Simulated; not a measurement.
# CaEu2Mg2PbW2O12: the cost of one run

All numbers below are computed with an electronic-structure code (DFT PBE+U (U_eff = 6 eV on Eu 4f), scalar-relativistic, plane waves, PAW).

3 further runs of the same task are left out: 1 that didn't finish, 2 set aside as unsound or not needed. Runs told in other sessions of the task aren't counted.

### 1 The system as given

The cell holds 20 atoms (CaEu2Mg2O12PbW2): a = 5.637 Å, b = 5.637 Å, c = 7.972 Å, α = 90.00°, β = 90.00°, γ = 90.00°.

The coordinates of this cell stand in the input of its own run.

The host was relaxed before at PBE+U (U_eff = 6 eV on Eu 4f): a = 7.990 Å, b = 7.990 Å, c = 7.990 Å, α = 90.00°, β = 90.00°, γ = 90.00° (conventional cell), 12.752 Å³/atom.

Earlier runs gave the end members, each relaxed in this structure and run in this supercell:

```csv
all sites taken by,free energy (eV),volume (Å³/atom),gap on the mesh (eV)
Eu,-66515.805,12.752,1.79
Ca,-38717.465,12.143,2.86
Pb,-79060.260,13.032,2.52
```

### 2 2 Eu, 1 Ca, 1 Pb, cell and atoms relaxed

Contents of input.yaml:

```yaml
crystal:
  lattice:
    - [0.0, -3.9860860892, 3.9860860892]
    - [0.0, 3.9860860892, 3.9860860892]
    - [-7.9721721783, 0.0, 0.0]
  atoms:
    - { symbol: Ca, position: [-3.90628e-05, 0.5070434761, 0.751802367] }
    - { symbol: Pb, position: [0.4956177441, -0.0026881873, 0.2528449209] }
    - { symbol: Eu, position: [-0.0001412684, 0.5015005504, 0.2539168926], spin: 7.0 }
    - { symbol: Eu, position: [0.5074728571, -0.003139087, 0.75000114], spin: 7.0 }
    - { symbol: Mg, position: [-0.0008980369, 1.0004272736, 0.4988600462] }
    - { symbol: Mg, position: [0.5006673696, 0.5036198427, 0.00289508] }
    - { symbol: O, position: [0.0048420996, 0.9944245233, 0.7591940894] }
    - { symbol: O, position: [0.4994337881, 0.4984290326, 0.2602689982] }
    - { symbol: O, position: [1.0052854812, 1.0017470213, 0.2419824207] }
    - { symbol: O, position: [0.4980586567, 0.4971352937, 0.7411648261] }
    - { symbol: O, position: [0.2576310789, 0.7418216382, 0.4962986842] }
    - { symbol: O, position: [0.7601158698, 0.2392268434, -0.0039645489] }
    - { symbol: O, position: [0.7444541705, 0.2584542193, 0.5005498646] }
    - { symbol: O, position: [0.2442372352, 0.7600619019, -0.000205926] }
    - { symbol: O, position: [0.7397316973, 0.7341667972, 0.5036201206] }
    - { symbol: O, position: [0.2418314765, 0.2438810963, 0.0011973372] }
    - { symbol: O, position: [0.2584917343, 0.2578020055, 0.5006306141] }
    - { symbol: O, position: [0.755775857, 0.7611001839, 0.0012792082] }
    - { symbol: W, position: [0.4978034547, 0.5069432897, 0.4968816262] }
    - { symbol: W, position: [0.0071511369, 0.0028293522, 1.000496251] }
basis:
  ecutwfc: 420
kpoints:
  mp_grid: { grid: [4, 4, 2] }
hamiltonian:
  xc: pbe
  hubbard: { sites: [{ species: Eu, l: f, u_eff: 6.0 }] }
scf:
  occupations: { method: gaussian, width: 0.02 }
  lower_state_search: "off"
output:
  forces: true
  stress: true
  eigenvalues: true
  populations: true
  hubbard: { sites: [{ species: Eu, l: f }] }
magnetization:
  spin_polarized: true
relax:
  adjacent_minimum: "off"
  f_tol: 0.03
  max_steps: 45
  cell: { stress_tol: 0.2 }
```

Launch:

```sh
$ dft run input.yaml --threads 8 --pin off --max-ram 14336MiB --backend cpu --events-out ev --progress --plain --runs-dir out
```

What time and memory should one allow on 8 threads of AMD EPYC 9R45 (Zen 5), shared host?

About 2.5 min, with a peak of 2.4 GiB.
